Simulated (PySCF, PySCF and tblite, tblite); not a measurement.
# 2-fluorobenzoyl chloride (C7H4ClFO): a path driven as rotation about a bond, and NMR exchange, part 3 of 3

PySCF and tblite. Atoms count from 0. Earlier steps stand in the parts before.

## Step 15: Shieldings, end: HF/pcSseg-1

What the job is given:

```
{"job": {"kind": "nmr", "xc": "HF", "basis": "pcSseg-1", "pop": false}, "charge": 0, "multiplicity": 1}
O      3.042306     0.484958    -0.857031
C      2.324478     0.094748     0.001254
Cl     3.042988    -0.484201     1.524962
C      0.858740     0.023497    -0.000708
C      0.137851    -0.831224     0.835051
C     -1.240455    -0.883343     0.774099
C     -1.932760    -0.076108    -0.116506
C     -1.244335     0.784564    -0.952470
C      0.137411     0.823265    -0.895679
F      0.777669     1.672665    -1.704504
H      0.675648    -1.461357     1.525156
H     -1.779056    -1.555157     1.423893
H     -3.010253    -0.115490    -0.159768
H     -1.757875     1.425956    -1.651148
```

Standard output:

```text
final grid: 134504 points
cycle   1  E = -900.8366736770  dE =  3.057e+00  |g| = 1.014e+00  |ddm| = 3.886e+00
cycle   2  E = -900.9759490030  dE = -1.393e-01  |g| = 8.082e-01  |ddm| = 1.587e+00
cycle   3  E = -901.0955408133  dE = -1.196e-01  |g| = 1.160e-01  |ddm| = 8.342e-01
cycle   4  E = -901.0999257310  dE = -4.385e-03  |g| = 4.728e-02  |ddm| = 1.978e-01
cycle   5  E = -901.1006616309  dE = -7.359e-04  |g| = 1.374e-02  |ddm| = 7.553e-02
cycle   6  E = -901.1007811550  dE = -1.195e-04  |g| = 7.139e-03  |ddm| = 2.960e-02
cycle   7  E = -901.1008202885  dE = -3.913e-05  |g| = 2.769e-03  |ddm| = 2.064e-02
cycle   8  E = -901.1008263347  dE = -6.046e-06  |g| = 8.870e-04  |ddm| = 8.475e-03
cycle   9  E = -901.1008268754  dE = -5.407e-07  |g| = 3.065e-04  |ddm| = 2.534e-03
cycle  10  E = -901.1008269285  dE = -5.317e-08  |g| = 1.314e-04  |ddm| = 6.639e-04
cycle  11  E = -901.1008269425  dE = -1.395e-08  |g| = 4.481e-05  |ddm| = 4.123e-04
cycle  12  E = -901.1008269446  dE = -2.130e-09  |g| = 2.433e-05  |ddm| = 1.223e-04
cycle  13  E = -901.1008269452  dE = -5.637e-10  |g| = 1.023e-05  |ddm| = 5.826e-05
converged SCF energy = -901.1008269452

GIAO shielding tensors (ppm)
atom      isotropic    diamagn.    paramagn.     s11        s22        s33       span
  0 O     -276.346     394.325    -670.672   -723.282   -399.620    293.863   1017.145
  1 C       22.971     239.497    -216.526   -103.095     68.774    103.233    206.328
  2 Cl     602.164    1145.462    -543.298    265.088    511.989   1029.416    764.328
  3 C       68.880     265.086    -196.206     -1.440     46.216    161.865    163.305
  4 C       46.954     250.534    -203.580    -61.323     21.175    181.010    242.333
  5 C       65.831     254.017    -188.186    -46.329     55.014    188.809    235.138
  6 C       44.833     255.581    -210.748    -77.104     26.290    185.313    262.417
  7 C       71.139     256.908    -185.769    -20.528     56.978    176.967    197.494
  8 C       20.401     245.383    -224.982    -85.553     39.979    106.777    192.330
  9 F      330.283     476.760    -146.477    238.470    323.655    428.723    190.253
 10 H       23.309      30.368      -7.059     18.119     22.296     29.512     11.393
 11 H       24.618      30.247      -5.629     20.401     26.120     27.333      6.932
 12 H       23.971      29.837      -5.866     20.457     24.759     26.698      6.241
 13 H       24.547      29.951      -5.404     20.125     25.697     27.819      7.693
```

It took 14 s on 1 thread of Intel Xeon Platinum 8488C, shared host; peak memory 0.89 GiB.

This run: HOMO -10.06 eV, LUMO 1.32 eV; dipole 5.37 D.

## Step 16: Single-point energy, saddle of leg 1: HF/pcSseg-1

What the job is given:

```
{"job": {"kind": "sp", "xc": "HF", "basis": "pcSseg-1", "pop": false}, "charge": 0, "multiplicity": 1}
O      2.891613    -0.970421     0.755336
C      2.316884    -0.061534     0.239466
Cl     3.247414     1.299194    -0.372055
C      0.856970     0.017771     0.067881
C      0.131627    -1.076017     0.561827
C     -1.242181    -1.134678     0.468440
C     -1.938670    -0.092655    -0.126737
C     -1.251964     0.999103    -0.623110
C      0.129347     1.052201    -0.526198
F      0.723817     2.140109    -1.028914
H      0.689529    -1.877455     1.021576
H     -1.772479    -1.989496     0.857750
H     -3.014298    -0.129401    -0.204562
H     -1.767610     1.823280    -1.090698
```

Standard output:

```text
final grid: 134504 points
cycle   1  E = -900.8349028189  dE =  3.061e+00  |g| = 1.017e+00  |ddm| = 3.859e+00
cycle   2  E = -900.9730525370  dE = -1.381e-01  |g| = 8.109e-01  |ddm| = 1.626e+00
cycle   3  E = -901.0942085632  dE = -1.212e-01  |g| = 1.146e-01  |ddm| = 8.842e-01
cycle   4  E = -901.0985686220  dE = -4.360e-03  |g| = 4.580e-02  |ddm| = 1.980e-01
cycle   5  E = -901.0992346924  dE = -6.661e-04  |g| = 1.259e-02  |ddm| = 7.267e-02
cycle   6  E = -901.0993387324  dE = -1.040e-04  |g| = 6.551e-03  |ddm| = 2.829e-02
cycle   7  E = -901.0993710199  dE = -3.229e-05  |g| = 2.433e-03  |ddm| = 1.927e-02
cycle   8  E = -901.0993754711  dE = -4.451e-06  |g| = 7.957e-04  |ddm| = 7.321e-03
cycle   9  E = -901.0993759129  dE = -4.418e-07  |g| = 2.556e-04  |ddm| = 2.378e-03
cycle  10  E = -901.0993759549  dE = -4.195e-08  |g| = 1.201e-04  |ddm| = 6.500e-04
cycle  11  E = -901.0993759664  dE = -1.154e-08  |g| = 4.328e-05  |ddm| = 3.497e-04
cycle  12  E = -901.0993759685  dE = -2.127e-09  |g| = 2.210e-05  |ddm| = 1.343e-04
cycle  13  E = -901.0993759690  dE = -4.586e-10  |g| = 9.373e-06  |ddm| = 5.272e-05
converged SCF energy = -901.0993759690
```

Wall time 5.3 s (1 thread of Intel Xeon Platinum 8488C, shared host); peak memory 0.61 GiB.

In short: HOMO -10.07 eV, LUMO 1.25 eV; dipole 4.83 D.

Single-point energy, minimum 1: HF/pcSseg-1:

What the job is given:

```
{"job": {"kind": "sp", "xc": "HF", "basis": "pcSseg-1", "pop": false}, "charge": 0, "multiplicity": 1}
O      2.973491    -1.080624     0.196435
C      2.322658    -0.086512     0.135220
Cl     3.104161     1.486593     0.281382
C      0.858029    -0.023480     0.010331
C      0.132012    -1.078001     0.573343
C     -1.246947    -1.099121     0.524270
C     -1.933747    -0.073096    -0.107716
C     -1.238060     0.966858    -0.697128
C      0.144543     0.988425    -0.633062
F      0.779764     1.992359    -1.251108
H      0.682031    -1.870311     1.057410
H     -1.788148    -1.916233     0.974690
H     -3.011896    -0.085958    -0.149738
H     -1.747826     1.766421    -1.211229
```

Standard output:

```text
final grid: 134504 points
cycle   1  E = -900.8374822946  dE =  3.057e+00  |g| = 1.013e+00  |ddm| = 3.833e+00
cycle   2  E = -900.9747979654  dE = -1.373e-01  |g| = 8.072e-01  |ddm| = 1.530e+00
cycle   3  E = -901.0947332710  dE = -1.199e-01  |g| = 1.148e-01  |ddm| = 8.199e-01
cycle   4  E = -901.0991077368  dE = -4.374e-03  |g| = 4.615e-02  |ddm| = 1.909e-01
cycle   5  E = -901.0997891144  dE = -6.814e-04  |g| = 1.283e-02  |ddm| = 7.002e-02
cycle   6  E = -901.0998986495  dE = -1.095e-04  |g| = 6.729e-03  |ddm| = 2.824e-02
cycle   7  E = -901.0999332578  dE = -3.461e-05  |g| = 2.506e-03  |ddm| = 1.959e-02
cycle   8  E = -901.0999379407  dE = -4.683e-06  |g| = 7.983e-04  |ddm| = 7.429e-03
cycle   9  E = -901.0999383699  dE = -4.291e-07  |g| = 2.508e-04  |ddm| = 2.288e-03
cycle  10  E = -901.0999384069  dE = -3.697e-08  |g| = 1.156e-04  |ddm| = 5.755e-04
cycle  11  E = -901.0999384164  dE = -9.587e-09  |g| = 3.933e-05  |ddm| = 3.079e-04
cycle  12  E = -901.0999384181  dE = -1.623e-09  |g| = 2.028e-05  |ddm| = 1.131e-04
cycle  13  E = -901.0999384184  dE = -3.804e-10  |g| = 8.935e-06  |ddm| = 4.775e-05
converged SCF energy = -901.0999384184
```

It took 5.4 s on 1 thread of Intel Xeon Platinum 8488C, shared host; peak memory 0.61 GiB.

In short: HOMO -10.06 eV, LUMO 1.43 eV; dipole 4.80 D.

## Step 17: Second level: HF/pcSseg-1 + D3(BJ)

What the job is given:

```
{"job": {"smiles": "O=C(Cl)c1ccccc1F", "charge": 0, "mult": 1, "motion": "rotation", "what": "aryl carbonyl or vinyl", "atoms": [3, 1], "drives": [{"terms": [["t", [4, 3, 1, 0], 0.25], ["t", [4, 3, 1, 2], 0.25], ["t", [8, 3, 1, 0], 0.25], ["t", [8, 3, 1, 2], 0.25]], "by": 180, "n": 12}], "study": "path", "level": {"kind": "nmr", "xc": "HF", "basis": "pcSseg-1", "wide": true}, "fields": [90, 270, 400], "first": 2, "seed": 877, "kind": "pathvar"}, "charge": 0, "multiplicity": 1}
O      2.889779    -0.602296     1.135365
C      2.308847    -0.014212     0.279608
Cl     3.213068     0.849765    -0.962625
C      0.849275     0.019234     0.097224
C      0.135687    -1.106320     0.521571
C     -1.234712    -1.177555     0.375231
C     -1.928242    -0.113678    -0.182474
C     -1.249410     1.022571    -0.583711
C      0.126714     1.081979    -0.446293
F      0.739390     2.215525    -0.810867
H      0.690074    -1.923125     0.957541
H     -1.764436    -2.059856     0.698540
H     -2.999930    -0.163948    -0.297861
H     -1.768133     1.870759    -1.001933
```

Standard output:

```text
stationary points (kcal/mol above the start)
  n  kind          group   xTB      DFT    lowest mode
  0  minimum      C1       0.00     0.00      32.9
  1  saddle       Cs       0.31     0.06     -29.3
  2  intermediate C1      -0.00     0.00      32.9
  3  saddle       C1       1.59     3.37     -42.0
  4  minimum      C1      -0.50    -0.88      27.9

GFN2-xTB energies: T/K, barrier G, reaction G (kcal/mol), k forward, k back (1/s)
 150.00     1.56    -0.52   1.59e+10   2.78e+09
 200.00     1.65    -0.53   5.92e+10   1.55e+10
 250.00     1.76    -0.54   1.29e+11   4.32e+10
 298.15     1.87    -0.55   2.12e+11    8.3e+10
 350.00     2.00    -0.57   3.09e+11   1.37e+11
 400.00     2.14    -0.58   4.06e+11   1.95e+11
 500.00     2.43    -0.61   5.94e+11   3.23e+11

PBE0/pcSseg-1 + D3(BJ) energies: T/K, barrier G, reaction G (kcal/mol), k forward, k back (1/s)
 150.00     2.89    -0.96   1.93e+08    7.7e+06
 200.00     2.98    -0.97   2.31e+09      2e+08
 250.00     3.08    -0.98   1.04e+10   1.44e+09
 298.15     3.20    -0.99   2.77e+10   5.17e+09
 350.00     3.33    -1.01   5.89e+10   1.38e+10
 400.00     3.46    -1.02   1.01e+11    2.8e+10
 500.00     3.76    -1.05   2.15e+11   7.48e+10

HF/pcSseg-1 + D3(BJ) energies: T/K, barrier G, reaction G (kcal/mol), k forward, k back (1/s)
 150.00     3.34    -0.90    4.2e+07   2.03e+06
 200.00     3.43    -0.91   7.36e+08   7.39e+07
 250.00     3.54    -0.93   4.19e+09    6.5e+08
 298.15     3.65    -0.94    1.3e+10   2.67e+09
 350.00     3.78    -0.95   3.11e+10   7.94e+09
 400.00     3.92    -0.96   5.84e+10   1.74e+10
 500.00     4.21    -0.99   1.41e+11   5.19e+10
```

Wall time 2.9 min (1 thread of Intel Xeon Platinum 8488C, shared host); peak memory 0.89 GiB. This counts the runs that the step sums up.

Barriers by level (kcal/mol; entropies in cal/(mol K)). Zero-point and thermal terms come from xTB in every row. ΔG‡ leaves symmetry out; the rate counts one path and all 2 saddles; effective ΔG‡, where given, is the barrier that would give that rate by Eyring's equation alone:

```tsv
level	ΔE‡	with zero-point	ΔH‡	ΔS‡	ΔG‡ (298 K)	ΔE of reaction	k at 298 K (1/s)	effective ΔG‡
GFN2-xTB	1.59	1.41	0.97	-3.0	1.87	-0.50	2.1e+11	2.00
PBE0/pcSseg-1 + D3(BJ)	2.92	2.74	2.30	-3.0	3.20	-0.94	2.8e+10	3.21
HF/pcSseg-1 + D3(BJ)	3.37	3.19	2.75	-3.0	3.65	-0.88	1.3e+10	3.66
```

## Step 18: Summary of results

What follows sums up all 3 parts.

| quantity | value |
| --- | --- |
| barrier (PBE0/pcSseg-1 + D3(BJ)) | ΔE‡ 2.9, ΔG‡(298 K) 3.2 kcal/mol |
| barrier (GFN2-xTB) | ΔE‡ 1.6 kcal/mol |
| rate at 298 K | 2.8e+10 s⁻¹ |
| end of the path | -0.9 kcal/mol from the start |

In words: The barrier is 2.9 kcal/mol at the DFT level (xTB: 1.6); with thermal terms and the count of paths the DFT value gives a rate of 2.8e+10 s⁻¹ at 298 K. An error of 1.4 kcal/mol changes that rate tenfold. HF/pcSseg-1 + D3(BJ) moves the barrier from 2.9 to 3.4 kcal/mol.
